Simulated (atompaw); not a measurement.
**Pseudopotential generation for Se: PAW (atompaw), PBE**

Do these settings give a usable potential? It is generated, then checked for scattering, ghosts and hardness.

The numbers are computed with atompaw 4.2.0.5 (PBE, scalar-relativistic, spin-unpolarised reference atom).

### 1 The atom and the settings

Typed settings, in words:

- element: selenium (Se, Z = 34)
- type: PAW
- frozen core: [Ne]
- valence charge: 24
- reference configuration: 3s2 3p6 3d10 4s2 4p4
- partial waves: 3s (bound): rc 0.70 bohr; 4s (bound): rc 0.90 bohr; 3p (bound): rc 0.90 bohr; 4p (bound): rc 0.90 bohr; 3d (bound): rc 0.90 bohr; 3d channel at -3.6 Ry: rc 0.90 bohr; 4f channel at 0.35 Ry: rc 0.75 bohr; 4f channel at 2.65 Ry: rc 0.75 bohr
- local potential: troulliermartins scheme with l = 4 at 0.5 Ry, radius 0.85 bohr
- core correction: smooth core density matched at 0.50 bohr
- augmentation charge: sinc compensation charge, radius 0.75 bohr; PAW radius 0.90 bohr; waves and projectors: custom rrkj vanderbiltortho

### 2 Generation

Se.input

```
Se 34
GGA-PBE scalarrelativistic loggrid 1500 logderivrange -18 5 576
4 4 3 0 0 0
4 1 4
0 0 0
c
c
v
v
c
v
v
v
3
0.90 0.75 0.85 0.50
n
n
y
-3.6
n
y
0.35
y
2.65
n
custom rrkj vanderbiltortho sinc
4 0.5 troulliermartins
0.70
0.90
0.90
0.90
0.90
0.90
0.75
0.75
PWSCFOUT
UPFDX 0.0125d0 UPFXMIN -7.d0 UPFZMESH 34.d0
END
```

Started as:

```sh
$ atompaw < Se.input > Se.log
```

What the program wrote to the file Se (summary file):

```text
 Completed calculations for Se (AE)

 Exchange-correlation type: GGA, Perdew-Burke-Ernzerhof

 Radial integration grid is logarithmic 
 r0 =   2.4881001E-04 h =   8.4595402E-03   n =      1500 rmax =   8.0000000E+01

 Scalar relativistic calculation

 AEatom converged in  43 iterations
   nz     =  34.00
   delta  =       3.205050692312E-16

 All Electron Orbital energies:         
  n  l      occupancy      energy
  1  0      2.0000000E+00 -9.1911085E+02
  2  0      2.0000000E+00 -1.1812693E+02
  3  0      2.0000000E+00 -1.5692922E+01
  4  0      2.0000000E+00 -1.2706009E+00
  2  1      6.0000000E+00 -1.0389866E+02
  3  1      6.0000000E+00 -1.1243822E+01
  4  1      4.0000000E+00 -4.7858400E-01
  3  2      1.0000000E+01 -3.9046079E+00

 Total energy
   Total                    :    -4859.92702263405772

 ---
 Completed calculations for Se (SC)

 Exchange-correlation type: GGA, Perdew-Burke-Ernzerhof

 Radial integration grid is logarithmic 
 r0 =   2.4881001E-04 h =   8.4595402E-03   n =      1500 rmax =   8.0000000E+01

 Scalar relativistic calculation

 SCatom converged in   2 iterations
   nz     =  34.00
   delta  =       5.127058687156E-17

 Valence Electron Orbital energies:         
  n  l      occupancy      energy
   3  0      2.0000000E+00 -1.5692922E+01
   4  0      2.0000000E+00 -1.2706009E+00
   3  1      6.0000000E+00 -1.1243822E+01
   4  1      4.0000000E+00 -4.7858400E-01
   3  2      1.0000000E+01 -3.9046079E+00

 Total energy
   Total                    :    -4859.92702261287832
   Valence                  :     -856.32494836759088

 PAW parameters: 
       lmax =            3
         rc =   0.90320838207431431     
        irc =          970
   rc_shape =   0.74978541952884559     
    rc_vloc =   0.85126178906668692     
    rc_core =   0.50372306172058101     
   Vloc: Norm-conserving Troullier-Martins with l= 4;e=   5.0000E-01
   Projector type: RRKJ pseudization + Vanderbilt ortho.
   Sinc^2 compensation charge shape zeroed at   7.4979E-01

 Number of basis functions     8
 No.   n  nodes  l      Energy         Cp coeff         Occ
  1    3    2    0   -0.1569292E+02 -0.2107600E+01  0.2000000E+01
  2    4    3    0   -0.1270601E+01 -0.8662229E+01  0.2000000E+01
  3    3    1    1   -0.1124382E+02 -0.2940766E+00  0.6000000E+01
  4    4    2    1   -0.4785840E+00 -0.1061368E+01  0.4000000E+01
  5    3    0    2   -0.3904608E+01 -0.2948564E+04  0.1000000E+02
  6  999    1    2   -0.3600000E+01 -0.1460546E+04  0.0000000E+00
  7  999    0    3    0.3500000E+00  0.1079971E+05  0.0000000E+00
  8  999    1    3    0.2650000E+01  0.8162176E+04  0.0000000E+00

 Eigenvalues of overlap operator (in the basis of projectors):
    1        8.84847149E-02
    2        1.19442375E-01
    3        9.14510281E-01
    4        1.41826278E+01
    5        3.22358674E+01
    6        9.49338444E+01
    7        2.77502301E+05
    8        8.48993891E+05

 Orbital leakage outside PAW augmentation regions
   orb  is_core?  %out_of_sphere
   1 0    T           0.00
   2 0    T           0.00
   3 0    F           7.43
   4 0    F          94.48
   2 1    T           0.00
   3 1    F           9.94
   4 1    F          96.83
   3 2    F          16.82

 Summary of PAW energies
   Total valence energy     :   -856.29972494308686
   Smooth energy            :    464.51672492700868
   One center               :  -1320.81644987009554
   Smooth kinetic           :    256.51094389315017
   Vloc energy              :     -6.32754570189737
   Smooth exch-corr         :    -45.26284077211202
   One-center xc            :   -130.33979631768980
```

It took 7.8 s on 1 thread of Intel Xeon Platinum 8488C, shared host.

Partial waves on a coarse radial grid (AE all-electron, PS pseudo):

| r (bohr) | 3d AE | 3d PS | 4s AE | 4s PS |
| --- | --- | --- | --- | --- |
| 0.035 | 0.0180 | 0.0008 | 0.1152 | 0.1300 |
| 0.069 | 0.0963 | 0.0061 | -0.0715 | 0.2520 |
| 0.104 | 0.2338 | 0.0203 | -0.2158 | 0.3687 |
| 0.138 | 0.3981 | 0.0460 | -0.2486 | 0.4698 |
| 0.173 | 0.5747 | 0.0870 | -0.1930 | 0.5580 |
| 0.208 | 0.7416 | 0.1439 | -0.0853 | 0.6276 |
| 0.242 | 0.8842 | 0.2140 | 0.0367 | 0.6759 |
| 0.277 | 1.0060 | 0.2997 | 0.1572 | 0.7049 |
| 0.312 | 1.1014 | 0.3961 | 0.2586 | 0.7131 |
| 0.346 | 1.1696 | 0.4962 | 0.3321 | 0.7021 |
| 0.381 | 1.2165 | 0.6014 | 0.3804 | 0.6730 |
| 0.415 | 1.2422 | 0.7009 | 0.4014 | 0.6295 |
| 0.450 | 1.2511 | 0.7959 | 0.3994 | 0.5717 |
| 0.485 | 1.2456 | 0.8790 | 0.3770 | 0.5034 |
| 0.519 | 1.2289 | 0.9450 | 0.3393 | 0.4299 |
| 0.554 | 1.2026 | 0.9956 | 0.2878 | 0.3493 |
| 0.588 | 1.1705 | 1.0268 | 0.2287 | 0.2685 |
| 0.623 | 1.1322 | 1.0406 | 0.1613 | 0.1848 |
| 0.658 | 1.0902 | 1.0371 | 0.0897 | 0.1021 |
| 0.692 | 1.0471 | 1.0195 | 0.0182 | 0.0238 |
| 0.727 | 1.0012 | 0.9896 | -0.0557 | -0.0541 |
| 0.762 | 0.9547 | 0.9513 | -0.1287 | -0.1288 |
| 0.796 | 0.9095 | 0.9092 | -0.1977 | -0.1981 |
| 0.831 | 0.8634 | 0.8637 | -0.2659 | -0.2662 |
| 0.865 | 0.8194 | 0.8195 | -0.3289 | -0.3289 |
| 0.900 | 0.7752 | 0.7752 | -0.3899 | -0.3899 |

### 3 Scattering by logarithmic derivatives

Taken from the files of the generation run. The phase is arctan(r·u′/u) with u = r·R, unwrapped, with energies in Ry. A pole is an energy at which the radial function vanishes at the test radius. The pseudo phase is shifted by a multiple of π to meet the all-electron one at the reference energy. Levels narrower than the energy grid can be missing from the poles. The last column is the largest difference on the grid between −1 and +1 Ry.

| channel | radius (bohr) | reference (Ry) | poles AE | poles PS | window around the reference with phases within 0.05 rad (Ry) | largest difference near zero (rad) |
| --- | --- | --- | --- | --- | --- | --- |
| s | 0.90 | -1.27 | -12.08 | -12.10 | the whole range | 0.000 |
| p | 0.90 | -0.48 | -7.36 | -7.35 | the whole range | 0.000 |
| d | 0.90 | -3.90 | -0.21 | -0.22 | the whole range | 0.000 |
| f | 0.90 | 0.35 | none | none | the whole range | 0.000 |

Phases (rad) along the scan:

```csv
E (Ry),s AE,s PS,d AE,d PS
-18.00,-0.044,-0.051,1.277,1.277
-17.04,-0.705,-0.706,1.266,1.266
-16.08,-1.108,-1.108,1.252,1.252
-15.12,-1.315,-1.315,1.237,1.237
-14.16,-1.434,-1.434,1.219,1.218
-13.20,-1.510,-1.511,1.197,1.197
-12.24,-1.563,-1.564,1.170,1.170
-11.28,-1.604,-1.605,1.136,1.136
-10.32,-1.636,-1.637,1.092,1.092
-9.36,-1.663,-1.664,1.030,1.030
-8.40,-1.686,-1.687,0.939,0.939
-7.44,-1.707,-1.708,0.791,0.791
-6.48,-1.727,-1.728,0.523,0.523
-5.52,-1.745,-1.746,0.020,0.020
-4.56,-1.763,-1.764,-0.636,-0.636
-3.60,-1.781,-1.781,-1.080,-1.080
-2.64,-1.799,-1.799,-1.314,-1.314
-1.68,-1.818,-1.818,-1.449,-1.449
-0.72,-1.838,-1.838,-1.536,-1.536
0.24,-1.859,-1.859,-1.598,-1.598
1.20,-1.881,-1.882,-1.646,-1.646
2.16,-1.907,-1.908,-1.686,-1.686
3.12,-1.935,-1.938,-1.721,-1.721
4.08,-1.966,-1.973,-1.753,-1.754
```

### 4 Plane-wave convergence, by spherical Bessel functions

This step uses the generator's waves and projectors in a separate script. Basis: spherical Bessel functions vanishing at 20 bohr, q² up to the cutoff; potential fixed at the reference.

All-electron valence levels (Ry): 3s -15.6929, 4s -1.2706, 3p -11.2438, 4p -0.4786, 3d -3.9046. The lowest levels of each channel (Ry) by cutoff; the last column sums, over occupied levels, occupation times the distance from the level at 400 Ry. A positive value at high cutoff is not a bound level.

```
cutoff (Ry)      s #1     s #2      p #1     p #2     d #1    f #1  Σ f·Δε (mRy)
          8  -10.6085  -0.5123   -2.9451  -0.0223   0.0644  0.1155      102994.6
         15  -13.2857  -0.7902   -6.2135  -0.1183   0.0611  0.1155       77056.7
         25  -14.7821  -1.0032   -8.9394  -0.2347   0.0217  0.1155       56423.2
         40  -15.4486  -1.1484  -10.5341  -0.3308  -0.5164  0.1155       39466.0
         55  -15.6163  -1.2133  -11.0406  -0.3786  -1.7803  0.1155       23130.7
         90  -15.6869  -1.2645  -11.2348  -0.4306  -3.7248  0.1155        2069.7
        120  -15.6916  -1.2700  -11.2423  -0.4650  -3.8959  0.1155         156.1
        180  -15.6922  -1.2704  -11.2437  -0.4780  -3.9033  0.1155          19.1
        200  -15.6923  -1.2705  -11.2438  -0.4781  -3.9041  0.1155           9.6
        260  -15.6925  -1.2705  -11.2439  -0.4785  -3.9046  0.1155           2.7
        400  -15.6926  -1.2706  -11.2440  -0.4785  -3.9047  0.1155           0.0
```

The sum stays within 10 mRy from 200 Ry and within 1 mRy only somewhere over 300 Ry. The sum leaves out empty levels, which can need more. Ghost test: no level below the all-electron spectrum of its channel (s, p, d, f tested).

### 5 Summary of results

| quantity | value |
| --- | --- |
| cutoffs for 10 and 1 mRy, occupied levels | 200 Ry and over 300 Ry |
| bound ghosts | none found |
| largest phase difference near zero energy, channels read | 0.000 rad |
| lowest eigenvalue of the overlap (Bessel basis) | 0.025 (p) |
| share of valence orbitals outside the PAW sphere | 3s 7 %, 4s 94 %, 3p 10 %, 4p 97 %, 3d 17 % |
| UPF file | written |

In words: It counts as very hard, with 200 Ry needed at the looser tolerance. The tighter tolerance needs over 300 Ry, and converged work needs a cutoff nearer that. The slowest occupied level is 3d: taken alone it needs 200 Ry to come within 1 mRy, against 160 Ry for 4p. It is free of bound ghosts as far as tested. Near zero energy the phases of the channels with partial waves agree within 0.001 rad. These are tests on the free atom; a crystal test is still owed.
